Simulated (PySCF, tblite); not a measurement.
# C3H14BNSi3: geometry, infrared bands and NMR shifts

What infrared bands and NMR shifts should C3H14BNSi3 (`CB[Si@@]1(N)[SiH2][SiH2][C@@H]1C`) show?

The runs use tblite 0.8.0 and PySCF 2.14.0, with density-fitted response routines of our own; the level of theory stands in each step. All values are computed, except where a source is named. Atoms count from 0, in the outputs and in this text.

## 1. The starting structure

22 atoms, charge 0, multiplicity 1; geometry from: force field or distance geometry start.

Bonds of the start (Å): C0–B1 1.61, B1–Si2 1.92, Si2–N3 1.79, Si2–Si4 2.25, Si4–Si5 2.21, Si5–C6 1.88, C6–C7 1.52, C6–Si2 1.85, C0–H8 1.10, C0–H9 1.11, C0–H10 1.12, B1–H11 1.17, N3–H12 1.02, N3–H13 1.04, Si4–H14 1.45, Si4–H15 1.46, Si5–H16 1.47, Si5–H17 1.46, C6–H18 1.11, C7–H19 1.11, C7–H20 1.12, C7–H21 1.09.

## 2. Geometry optimisation with GFN2-xTB

The job: settings as JSON, then the geometry in Å.

```
{"job": {"kind": "relax", "xc": "GFN2-xTB", "basis": "xTB"}, "charge": 0, "multiplicity": 1}
C      3.227600    -0.123400     0.442100
B      1.880600     0.681600     0.800900
Si     0.302200     0.090500    -0.122800
N      0.571800     0.236400    -1.890800
Si    -0.161800    -1.996100     0.564700
Si    -2.108100    -0.963800     0.749400
C     -1.320000     0.727800     0.496500
C     -2.079700     1.419400    -0.619700
H      3.517400    -0.838300     1.232800
H      4.039900     0.571600     0.161700
H      3.032000    -0.742100    -0.473000
H      1.971800     1.711900     1.352000
H      0.847800     1.181400    -2.169500
H     -0.220900    -0.145600    -2.442200
H     -0.027400    -2.979700    -0.490700
H      0.453600    -2.282400     1.855300
H     -2.739700    -1.134300     2.068300
H     -3.028500    -1.372900    -0.305400
H     -1.316600     1.320300     1.431200
H     -3.014600     1.870800    -0.215000
H     -2.370200     0.598000    -1.324100
H     -1.467700     2.188000    -1.102500
```

Started as:

```
$ OMP_NUM_THREADS=1 python probes_run.py task.json out
```

The driver reads the jobs from task.json and runs them one after another.

Output:

```text
step      E/eV     max force
  0    -620.05558    3.490
  1    -620.42829    1.244
  2    -620.60386    0.925
  3    -620.71623    0.900
  4    -620.82862    0.956
  5    -620.91279    0.689
  6    -620.97201    0.510
  7    -621.02000    0.523
  8    -621.06863    0.632
  9    -621.10928    0.510
 10    -621.13737    0.351
 11    -621.15417    0.280
 12    -621.16329    0.238
 13    -621.16987    0.181
 14    -621.17550    0.159
 15    -621.18018    0.189
 16    -621.18458    0.217
 17    -621.18896    0.176
 18    -621.19320    0.181
 19    -621.19702    0.141
 20    -621.20009    0.156
 21    -621.20264    0.137
 22    -621.20516    0.101
 23    -621.20795    0.147
 24    -621.21116    0.164
 25    -621.21489    0.186
 26    -621.21881    0.155
 27    -621.22229    0.106
 28    -621.22477    0.092
 29    -621.22648    0.111
 30    -621.22822    0.116
 31    -621.23044    0.142
 32    -621.23298    0.141
 33    -621.23547    0.150
 34    -621.23779    0.133
 35    -621.24021    0.121
 36    -621.24307    0.159
 37    -621.24612    0.128
 38    -621.24874    0.134
 39    -621.25102    0.135
 40    -621.25320    0.118
 41    -621.25519    0.109
 42    -621.25707    0.099
 43    -621.25885    0.089
 44    -621.26048    0.099
 45    -621.26183    0.097
 46    -621.26278    0.072
 47    -621.26360    0.079
 48    -621.26470    0.081
 49    -621.26626    0.102
 50    -621.26744    0.071
 51    -621.26833    0.052
 52    -621.26898    0.073
 53    -621.26981    0.112
 54    -621.27086    0.114
 55    -621.27193    0.073
 56    -621.27281    0.077
 57    -621.27363    0.073
 58    -621.27466    0.097
 59    -621.27599    0.089
 60    -621.27744    0.091
 61    -621.27873    0.089
 62    -621.27991    0.093
 63    -621.28120    0.096
 64    -621.28269    0.085
 65    -621.28428    0.085
 66    -621.28573    0.075
 67    -621.28680    0.080
 68    -621.28746    0.053
 69    -621.28798    0.057
 70    -621.28850    0.081
 71    -621.28931    0.123
 72    -621.29056    0.119
 73    -621.29236    0.081
 74    -621.29351    0.083
 75    -621.29536    0.113
 76    -621.29693    0.125
 77    -621.29825    0.075
 78    -621.29899    0.059
 79    -621.29957    0.057
 80    -621.30030    0.088
 81    -621.30134    0.092
 82    -621.30250    0.072
 83    -621.30336    0.102
 84    -621.30373    0.094
 85    -621.30477    0.060
 86    -621.30550    0.046
 87    -621.30649    0.049
 88    -621.30755    0.049
 89    -621.30848    0.063
 90    -621.30903    0.053
 91    -621.30983    0.044
 92    -621.31036    0.056
 93    -621.31098    0.048
 94    -621.31137    0.043
 95    -621.31163    0.033
 96    -621.31184    0.032
 97    -621.31214    0.041
 98    -621.31256    0.048
 99    -621.31303    0.042
100    -621.31343    0.043
101    -621.31376    0.041
102    -621.31416    0.049
103    -621.31456    0.044
104    -621.31497    0.042
105    -621.31531    0.044
106    -621.31573    0.041
107    -621.31617    0.037
108    -621.31663    0.037
109    -621.31704    0.035
110    -621.31743    0.038
111    -621.31778    0.041
112    -621.31809    0.035
113    -621.31835    0.033
114    -621.31868    0.042
115    -621.31918    0.044
116    -621.31958    0.032
117    -621.31983    0.032
118    -621.31999    0.033
119    -621.32012    0.032
120    -621.32025    0.030
121    -621.32038    0.026
122    -621.32052    0.027
123    -621.32070    0.033
124    -621.32091    0.038
125    -621.32111    0.032
126    -621.32125    0.020
127    -621.32134    0.014
128    -621.32141    0.016
129    -621.32145    0.016
130    -621.32149    0.013
131    -621.32151    0.015
132    -621.32155    0.017
133    -621.32160    0.021
134    -621.32165    0.020
135    -621.32169    0.013
136    -621.32173    0.013
137    -621.32176    0.014
138    -621.32179    0.015
139    -621.32182    0.012
140    -621.32184    0.013
141    -621.32186    0.011
142    -621.32188    0.013
143    -621.32189    0.009
```

The steps of the relaxation: (not every step is listed)

| step | energy from step 0 (eV) | largest force (eV/Å) |
| --- | --- | --- |
| 0 | 0.0000 | 3.4902 |
| 1 | -0.3727 | 1.2437 |
| 2 | -0.5483 | 0.9251 |
| 3 | -0.6607 | 0.9001 |
| 4 | -0.7730 | 0.9559 |
| 5 | -0.8572 | 0.6890 |
| 6 | -0.9164 | 0.5105 |
| 7 | -0.9644 | 0.5234 |
| 8 | -1.0131 | 0.6323 |
| 21 | -1.1471 | 0.1373 |
| 34 | -1.1822 | 0.1330 |
| 47 | -1.2080 | 0.0788 |
| 60 | -1.2219 | 0.0907 |
| 73 | -1.2368 | 0.0805 |
| 86 | -1.2499 | 0.0456 |
| 99 | -1.2575 | 0.0419 |
| 112 | -1.2625 | 0.0353 |
| 125 | -1.2655 | 0.0324 |
| 138 | -1.2662 | 0.0152 |
| 139 | -1.2662 | 0.0115 |
| 140 | -1.2663 | 0.0127 |
| 141 | -1.2663 | 0.0108 |
| 142 | -1.2663 | 0.0128 |
| 143 | -1.2663 | 0.0093 |

Distances of close pairs at the start and the end, largest changes first:

| bond | before (Å) | after (Å) | change (Å) |
| --- | --- | --- | --- |
| Si2–Si4 | 2.245 | 2.374 | +0.129 |
| Si2–C6 | 1.850 | 1.976 | +0.127 |
| Si4–Si5 | 2.211 | 2.329 | +0.119 |
| Si5–C6 | 1.883 | 1.937 | +0.053 |
| Si2–N3 | 1.794 | 1.745 | -0.049 |
| C0–B1 | 1.610 | 1.571 | -0.038 |
| C0–H10 | 1.122 | 1.088 | -0.034 |
| C7–H20 | 1.120 | 1.089 | -0.031 |

The end geometry stands in the next job.

## 3. Vibrational analysis with GFN2-xTB

The job: settings as JSON, then the geometry in Å.

```
{"job": {"kind": "ir", "xc": "GFN2-xTB", "basis": "xTB"}, "charge": 0, "multiplicity": 1}
C      3.406231     0.547491     0.189847
B      1.990080     0.507542     0.869372
Si     0.424029    -0.176752    -0.043380
N      0.680298    -0.224410    -1.769214
Si    -0.515159    -2.276214     0.545787
Si    -2.406703    -0.954863     0.865730
C     -1.330717     0.596494     0.434493
C     -1.929962     1.501436    -0.637062
H      3.986741    -0.295625     0.571208
H      3.979789     1.436485     0.451759
H      3.394543     0.456103    -0.893750
H      1.938834     0.789685     2.009724
H      1.031340     0.600204    -2.230474
H     -0.016665    -0.653992    -2.356191
H     -0.605148    -3.359661    -0.446958
H      0.007615    -2.974432     1.731242
H     -3.045917    -0.822489     2.183887
H     -3.533284    -1.082101    -0.072150
H     -1.213450     1.209361     1.335132
H     -2.898375     1.892735    -0.326133
H     -2.076171     0.952203    -1.566048
H     -1.278359     2.350186    -0.847668
```

Output:

```text
mode    cm-1     km/mol
  1      18.5      0.11
  2      38.8      0.58
  3      54.6      1.89
  4      94.0      0.20
  5     105.1      1.51
  6     153.5      1.31
  7     160.7      3.21
  8     190.6     25.23
  9     207.3      1.03
 10     217.5      0.80
 11     256.8      3.75
 12     288.5      2.31
 13     300.3     26.38
 14     335.5      2.93
 15     361.4     13.41
 16     374.7     10.09
 17     438.3      5.12
 18     444.0      1.78
 19     490.5    100.89
 20     510.1     41.65
 21     533.1    286.06
 22     563.3    105.28
 23     583.9     88.90
 24     643.3     53.04
 25     652.4    187.17
 26     685.3    146.32
 27     755.9     13.56
 28     798.2     61.43
 29     817.7    291.67
 30     831.5     79.16
 31     838.1    176.19
 32     864.6     54.16
 33     980.9      8.07
 34    1020.4     30.55
 35    1027.2      5.56
 36    1086.9     17.73
 37    1129.3      4.58
 38    1130.4    179.36
 39    1280.9      1.06
 40    1380.7     31.74
 41    1416.2      0.29
 42    1483.8      2.68
 43    1493.9      3.66
 44    1518.1      1.09
 45    1519.4      2.10
 46    1537.1     40.69
 47    2135.3     82.34
 48    2149.7    181.91
 49    2161.1    884.98
 50    2177.4    232.04
 51    2596.7    132.44
 52    2906.6     44.01
 53    2973.2     15.05
 54    2981.8     35.47
 55    2994.5     55.12
 56    3006.0     31.24
 57    3011.8     29.11
 58    3032.5     29.05
 59    3460.0      1.06
 60    3492.7      1.29
```

The strongest bands and the atoms that carry them (share of the mass-weighted mode):

| cm⁻¹ | km/mol | atoms |
| --- | --- | --- |
| 533 | 286.1 | H17 20 %, H13 16 %, H12 11 %, H16 10 % |
| 652 | 187.2 | C6 28 %, Si5 25 %, H16 12 % |
| 818 | 291.7 | H16 35 %, H17 34 %, H15 13 %, H14 13 % |
| 838 | 176.2 | H15 33 %, H14 32 %, H16 13 %, H17 13 % |
| 1130 | 179.4 | B1 41 %, H11 33 % |
| 2150 | 181.9 | H15 47 %, H14 45 % |
| 2161 | 885.0 | H17 39 %, H16 32 %, H15 19 % |
| 2177 | 232.0 | H16 54 %, H17 40 % |

## 4. NMR shieldings: PBE0/pcSseg-1

Settings changed since step 3:

```diff
@@ -1,2 +1,2 @@
-{"job": {"kind": "ir", "xc": "GFN2-xTB", "basis": "xTB"}, "charge": 0, "multiplicity": 1}
+{"job": {"kind": "nmr", "xc": "PBE0", "basis": "pcSseg-1"}, "charge": 0, "multiplicity": 1}
 C      3.406231     0.547491     0.189847
```

Level: GIAO PBE0/pcSseg-1 NMR shielding, non-relativistic, gas phase.

Output:

```text
coarse grid: 18960 points
cycle   1  E = -1070.0216310627  dE =  4.553e-01  |g| = 5.895e-01  |ddm| = 4.216e+00
cycle   2  E = -1069.9706311943  dE =  5.100e-02  |g| = 7.476e-01  |ddm| = 1.284e+00
cycle   3  E = -1070.1065909764  dE = -1.360e-01  |g| = 6.723e-02  |ddm| = 8.402e-01
cycle   4  E = -1070.1076372039  dE = -1.046e-03  |g| = 2.709e-02  |ddm| = 1.195e-01
cycle   5  E = -1070.1078239460  dE = -1.867e-04  |g| = 5.625e-03  |ddm| = 3.212e-02
cycle   6  E = -1070.1078323051  dE = -8.359e-06  |g| = 1.428e-03  |ddm| = 9.521e-03
final grid: 166816 points
cycle   7  E = -1070.1478863574  dE = -3.481e-05  |g| = 9.341e-03  |ddm| = 3.008e-02
cycle   8  E = -1070.1478731124  dE =  1.325e-05  |g| = 1.192e-02  |ddm| = 1.994e-02
cycle   9  E = -1070.1479077035  dE = -3.459e-05  |g| = 8.460e-04  |ddm| = 1.179e-02
cycle  10  E = -1070.1479078650  dE = -1.616e-07  |g| = 2.569e-04  |ddm| = 1.165e-03
cycle  11  E = -1070.1479078806  dE = -1.555e-08  |g| = 4.756e-05  |ddm| = 2.751e-04
cycle  12  E = -1070.1479078812  dE = -5.930e-10  |g| = 1.615e-05  |ddm| = 9.962e-05
converged SCF energy = -1070.1479078812

GIAO shielding tensors (ppm)
atom      isotropic    diamagn.    paramagn.     s11        s22        s33       span
  0 C      166.405     251.394     -84.989    129.757    170.439    199.020     69.262
  1 B      -10.697     196.875    -207.572   -114.875    -49.660    132.445    247.320
  2 Si     357.385     882.079    -524.694    302.448    374.386    395.320     92.872
  3 N      258.728     318.741     -60.013    229.125    255.471    291.590     62.465
  4 Si     441.031     882.025    -440.994    385.994    420.238    516.859    130.865
  5 Si     399.963     881.863    -481.900    339.487    380.937    479.465    139.978
  6 C      168.593     259.527     -90.934    146.073    175.006    184.699     38.626
  7 C      168.490     245.096     -76.606    152.108    169.492    183.869     31.761
  8 H       30.766      28.038       2.728     26.502     28.833     36.962     10.460
  9 H       30.001      27.772       2.229     26.175     27.986     35.844      9.670
 10 H       29.328      31.650      -2.322     25.050     29.903     33.030      7.980
 11 H       21.931      31.818      -9.886     11.526     27.029     27.240     15.714
 12 H       31.180      33.103      -1.923     24.536     25.959     43.045     18.509
 13 H       31.204      33.050      -1.846     23.533     28.806     41.274     17.741
 14 H       27.592      30.345      -2.753     24.526     25.266     32.985      8.459
 15 H       27.584      30.370      -2.786     24.800     25.243     32.709      7.909
 16 H       27.028      29.946      -2.918     23.844     24.941     32.300      8.456
 17 H       27.408      30.312      -2.904     24.518     25.786     31.921      7.403
 18 H       30.204      34.731      -4.527     26.884     28.648     35.080      8.197
 19 H       30.284      29.248       1.036     25.280     28.119     37.453     12.172
 20 H       30.309      31.494      -1.185     26.941     29.381     34.604      7.663
 21 H       30.650      30.845      -0.195     25.588     28.211     38.152     12.564
```

It took 2.5 min on 1 thread of Intel Xeon at 2.50GHz, shared host; peak memory 0.99 GiB.

Shifts follow as δ = σ(reference) − σ, with reference shieldings (ppm) from runs at the same level and on the same kind of geometry: 1H TMS 31.72, 13C TMS 186.9, 29Si TMS 349.2, 15N NH3 267.7, 11B BF3·OEt2 100.1. The references are single molecules in the gas phase, so shifts against H2O, NH3, PH3, H3PO4 or CFCl3 are not on the usual liquid scales and can be off by tens of ppm. Atoms listed in one row are averaged.

| atoms | environment | σ (ppm) | δ (ppm) | δ scaled to CDCl3 |
| --- | --- | --- | --- | --- |
| C0 | methyl carbon bonded to B | 166.4 | 20.5 | 18.1 |
| C7 | methyl carbon | 168.5 | 18.4 | 16.1 |
| C6 | sp3 CH bonded to 2 Si | 168.6 | 18.3 | 16.0 |
| H11 | hydrogen on a boron bonded to C, Si | 21.93 | 9.79 | – |
| H16 | hydrogen on a silicon bonded to C, Si, in a 4-membered ring | 27.03 | 4.69 | – |
| H17 | hydrogen on a silicon bonded to C, Si, in a 4-membered ring | 27.41 | 4.31 | – |
| H15 | hydrogen on a silicon bonded to 2 Si, in a 4-membered ring | 27.58 | 4.13 | – |
| H14 | hydrogen on a silicon bonded to 2 Si, in a 4-membered ring | 27.59 | 4.12 | – |
| H8, H9, H10 | hydrogen on a methyl carbon bonded to B | 30.03 | 1.69 | 1.69 |
| H18 | hydrogen on an sp3 CH bonded to 2 Si | 30.20 | 1.51 | 1.53 |
| H19, H20, H21 | hydrogen on a methyl carbon | 30.41 | 1.30 | 1.33 |
| H12, H13 | hydrogen on a nitrogen bonded to Si | 31.19 | 0.52 | – |
| B1 | boron bonded to C, Si, H | -10.7 | 110.8 | – |
| Si2 | silicon bonded to C, B, N, Si, in a 4-membered ring | 357.4 | -8.2 | – |
| Si5 | silicon bonded to C, Si, 2 H, in a 4-membered ring | 400.0 | -50.8 | – |
| Si4 | silicon bonded to 2 Si, 2 H, in a 4-membered ring | 441.0 | -91.9 | – |
| N3 | nitrogen bonded to Si, 2 H | 258.7 | 9.0 | – |

The scaled column applies a straight-line fit of computed shieldings to shifts measured in CDCl3 (root-mean-square error 0.16 ppm for H, 1.9 ppm for C).

The run also stored atomic charges by several schemes (e):

| atoms | Mulliken | IAO | Hirshfeld | ESP fit |
| --- | --- | --- | --- | --- |
| C0 | -0.50 | -0.56 | -0.19 | -0.40 |
| B1 | 0.00 | -0.08 | 0.10 | 0.45 |
| Si2 | 0.64 | 0.75 | 0.26 | 0.20 |
| N3 | -0.62 | -0.82 | -0.31 | -1.01 |
| Si4 | -0.01 | 0.12 | 0.13 | 0.02 |
| Si5 | 0.43 | 0.44 | 0.23 | 0.12 |
| C6 | -0.87 | -0.63 | -0.20 | 0.12 |
| C7 | -0.21 | -0.40 | -0.13 | -0.40 |

Mayer bond orders: C0–B1 1.07, B1–Si2 0.99, Si2–N3 1.03, Si2–Si4 0.88, Si4–Si5 0.87, Si5–C6 0.88, C6–C7 1.03, C6–Si2 0.77.

Ring of atoms Si2, Si4, Si5, C6: NICS(0) 2.2, NICS(1) -0.3, NICS(1)zz 6.9 ppm (means of both faces).

## 5. Outcome

| quantity | value |
| --- | --- |
| strongest single infrared mode (GFN2-xTB) | 2161 cm⁻¹, 885 km/mol |
| zero-point energy (GFN2-xTB) | 101.1 kcal/mol |
| 13C shifts against TMS (PBE0/pcSseg-1) | 20.5, 18.4, 18.3 ppm |
| 1H shifts against TMS (PBE0/pcSseg-1, means over atoms taken as alike) | 9.79, 4.69, 4.31, 4.13, 4.12, 1.69, 1.51, 1.30, 0.52 ppm |
| 11B shifts against BF3·OEt2 (PBE0/pcSseg-1) | 110.8 ppm |
| 29Si shifts against TMS (PBE0/pcSseg-1) | -8.2, -50.8, -91.9 ppm |
| 15N shifts against NH3 (PBE0/pcSseg-1) | 9.0 ppm |

What this shows: Over 143 steps the energy fell by 1.266 eV; of the close pairs, Si2–Si4 changed most, 2.245 to 2.374 Å. No mode is imaginary among the 60: a minimum at this level. The strongest single mode, at 2161 cm⁻¹, moves mainly H17 and H16. GFN2-xTB is a fitted tight-binding method: band positions and strengths are rough. Its intensities can rank the bands wrongly. At PBE0/pcSseg-1: The widest tensor belongs to B1: span 247 ppm, with a paramagnetic part of -208 ppm.
